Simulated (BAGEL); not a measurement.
**HF/6-31G(d) (density fitting with qzvpp-jkfit, spherical functions) run of H2K2S2 ((KSH)2 ring)**

Aim: the electronic atomisation energy of H2K2S2 ((KSH)2 ring) at HF/6-31G* (density fitting with qzvpp-jkfit, spherical functions), from 4 runs. 

The calculation is run with BAGEL 1.2.2.

**1. The structure to begin with**

The species is H2K2S2 (6 atoms), typed as a singlet with charge 0. Geometry: a GFN2-xTB relaxation, a rough one for these elements and not checked as a minimum.

Bond lengths: K1–S2 3.032 Å, S2–K3 3.035 Å, K1–S4 3.033 Å, K3–S4 3.033 Å, S2–H5 1.322 Å, S4–H6 1.322 Å. Angles: K1–S2–K3 88.9°, S2–K1–S4 89.9°, S2–K3–S4 89.8°, K1–S4–K3 89.0°, K1–S2–H5 108.0°, K3–S2–H5 107.9°, K1–S4–H6 107.8°, K3–S4–H6 108.0°.

**2. A single-point energy at HF/6-31G(d) (density fitting with qzvpp-jkfit, spherical functions)**

hf.json

```json
{ "bagel": [

{
  "title": "molecule",
  "basis": "6-31gs.json",
  "df_basis": "qzvpp-jkfit",
  "angstrom": true,
  "geometry": [
    { "atom": "K", "xyz": [    0.930940,   -1.589830,    1.068310 ] },
    { "atom": "S", "xyz": [   -1.954730,   -0.871920,    0.477260 ] },
    { "atom": "K", "xyz": [   -0.970830,    1.379220,   -1.305140 ] },
    { "atom": "S", "xyz": [    1.839570,    0.246350,   -1.167620 ] },
    { "atom": "H", "xyz": [   -2.472070,   -0.331820,    1.567490 ] },
    { "atom": "H", "xyz": [    2.627110,    1.168000,   -0.640300 ] }
  ]
},
{ "title": "hf" },
{ "title": "print", "file": "orbitals.molden", "orbitals": true }

]}
```

The basis set 6-31G* is read from a file made from the Basis Set Exchange's data (not shown).

Started as:

```bash
BAGEL_NUM_THREADS=1 BAGEL hf.json > hf.out
```

What it wrote:

```text
* using 1 threads per process

  ===============================================================
  ===============================================================

  *** Geometry ***

  { "atom" : "K", "xyz" : [      1.759222,     -3.004343,      2.018813 ] },
  { "atom" : "S", "xyz" : [     -3.693904,     -1.647690,      0.901891 ] },
  { "atom" : "K", "xyz" : [     -1.834603,      2.606348,     -2.466357 ] },
  { "atom" : "S", "xyz" : [      3.476283,      0.465534,     -2.206482 ] },
  { "atom" : "H", "xyz" : [     -4.671535,     -0.627049,      2.962127 ] },
  { "atom" : "H", "xyz" : [      4.964518,      2.207200,     -1.209992 ] },

  Number of auxiliary basis functions:      612

  Since a DF basis is specified, we compute 2- and 3-index integrals:
    o Being stored without compression. Storage requirement is 0.053 GB

  Number of basis functions:      104
  Number of electrons      :       72

    * METHOD: MOLECULE                             0.42

  *** RHF ***

  === Nuclear Repulsion ===
   315.8860428270

      * DIIS with orbital gradients will be used.

  === RHF iteration (6-31gs.json) ===
      0      -1994.46528777          0.00822355           0.13
      1      -1994.55370031          0.00284300           0.12
      2      -1994.56593306          0.00052827           0.11
      3      -1994.56636608          0.00008608           0.12
      4      -1994.56637805          0.00001758           0.12
      5      -1994.56637857          0.00000403           0.12
      6      -1994.56637860          0.00000102           0.11
      7      -1994.56637861          0.00000031           0.12
      8      -1994.56637861          0.00000009           0.12
      9      -1994.56637861          0.00000003           0.12
     10      -1994.56637861          0.00000001           0.12
    * SCF iteration converged.

    * Permanent dipole moment:
           (   -0.169916,    -0.931766,    -1.021803) a.u.

    * METHOD: HF                                   1.51

    * METHOD: PRINT                                0.02

  ===============================================================
```

Wall time 2.2 s (1 thread of AMD EPYC 9R45 (Zen 5), shared host); peak memory 0.2 GiB.

**3. The H atom, same level**

job.json

```json
{ "bagel" : [

{
  "title" : "molecule",
  "basis" : "6-31gs.json",
  "df_basis" : "qzvpp-jkfit",
  "angstrom" : true,
  "geometry" : [
    { "atom" : "H", "xyz" : [    0.000000,    0.000000,    0.000000 ] }
  ]
},
{
  "title" : "uhf",
  "nopen" : 1
},
{
  "title" : "print",
  "file" : "orbitals.molden",
  "orbitals" : true
}

]}
```

The basis set 6-31G* is read from a file made from the Basis Set Exchange's data (not shown).

Started as:

```bash
BAGEL_NUM_THREADS=1 BAGEL job.json > job.out
```

What it wrote:

```text
* using 1 threads per process

  ===============================================================
  ===============================================================

  *** Geometry ***

  { "atom" : "H", "xyz" : [      0.000000,      0.000000,      0.000000 ] },

  Number of auxiliary basis functions:       18

  Since a DF basis is specified, we compute 2- and 3-index integrals:
    o Being stored without compression. Storage requirement is 0.000 GB

  Number of basis functions:        2
  Number of electrons      :        1

    * METHOD: MOLECULE                             0.01

  *** Open-shell HF ***

  === Nuclear Repulsion ===
     0.0000000000

      * DIIS with orbital gradients will be used.

  === UHF iteration (6-31gs.json) ===
      0         -0.49072816          0.08996690           0.00
      1         -0.49744587          0.02923745           0.00
      2         -0.49815036          0.00947238           0.00
      3         -0.49823291          0.00000000           0.00
    * SCF iteration converged.

    * S^2 (UHF) is 0.7500

    * Permanent dipole moment:
           (    0.000000,     0.000000,     0.000000) a.u.

    * METHOD: UHF                                  0.01

    * METHOD: PRINT                                0.00

  ===============================================================
```

Wall time 0.22 s (1 thread of AMD EPYC 9R45 (Zen 5), shared host).

**4. The K atom**

input.json

```json
{ "bagel": [

{
  "title": "molecule",
  "basis": "6-31gs.json",
  "df_basis": "qzvpp-jkfit",
  "angstrom": "true",
  "geometry": [
    { "atom": "K", "xyz": [    0.000000,    0.000000,    0.000000 ] }
  ]
},
{
  "title": "uhf",
  "nopen": 1
},
{
  "title": "print",
  "file": "orbitals.molden",
  "orbitals": "true"
}

]}
```

The basis set 6-31G* is read from a file made from the Basis Set Exchange's data (not shown).

Run the same way, it converges to -599.11903 Eh (log not shown).

**5. The S atom at the same level**

Edit job.json of step 3 so:

```diff
@@ -8,9 +8,11 @@
   "geometry" : [
-    { "atom" : "H", "xyz" : [    0.000000,    0.000000,    0.000000 ] }
+    { "atom" : "S", "xyz" : [       0.000000,       0.000000,       0.000000 ] }
   ]
 },
+
 {
   "title" : "uhf",
-  "nopen" : 1
+  "nopen" : 2
 },
+
 {
```

The basis set 6-31G* is read from a file made from the Basis Set Exchange's data (not shown).

Run the same way, it converges to -397.47465 Eh (log not shown).

**6. What came out**

Level: HF/6-31G* (density fitting with qzvpp-jkfit, spherical functions).

| quantity | value |
| --- | --- |
| molecule: total energy | -1994.56638 Eh |
| molecule: dipole moment | 3.54 D |
| molecule: HOMO energy | -7.72 eV |
| molecule: LUMO energy | 0.23 eV |
| molecule: HOMO–LUMO gap | 7.94 eV |
| H atom: total energy | -0.49823 Eh |
| H atom: dipole moment | 0.00 D |
| H atom: ⟨S²⟩ | 0.750 |
| K atom: total energy | -599.11903 Eh |
| K atom: dipole moment | 0.00 D |
| K atom: ⟨S²⟩ | 0.750 |
| S atom: total energy | -397.47465 Eh |
| S atom: dipole moment | 0.00 D |
| S atom: ⟨S²⟩ | 2.006 |
| electronic atomisation energy | 10.410 eV |

**Reading.** Taking the molecule apart into free atoms costs 10.41 eV (240 kcal/mol), before zero-point energy and without spin-orbit coupling. Hartree–Fock lacks the correlation of the bonding pairs, which as a rule makes this value much too low; in minimal bases other errors can mask that.
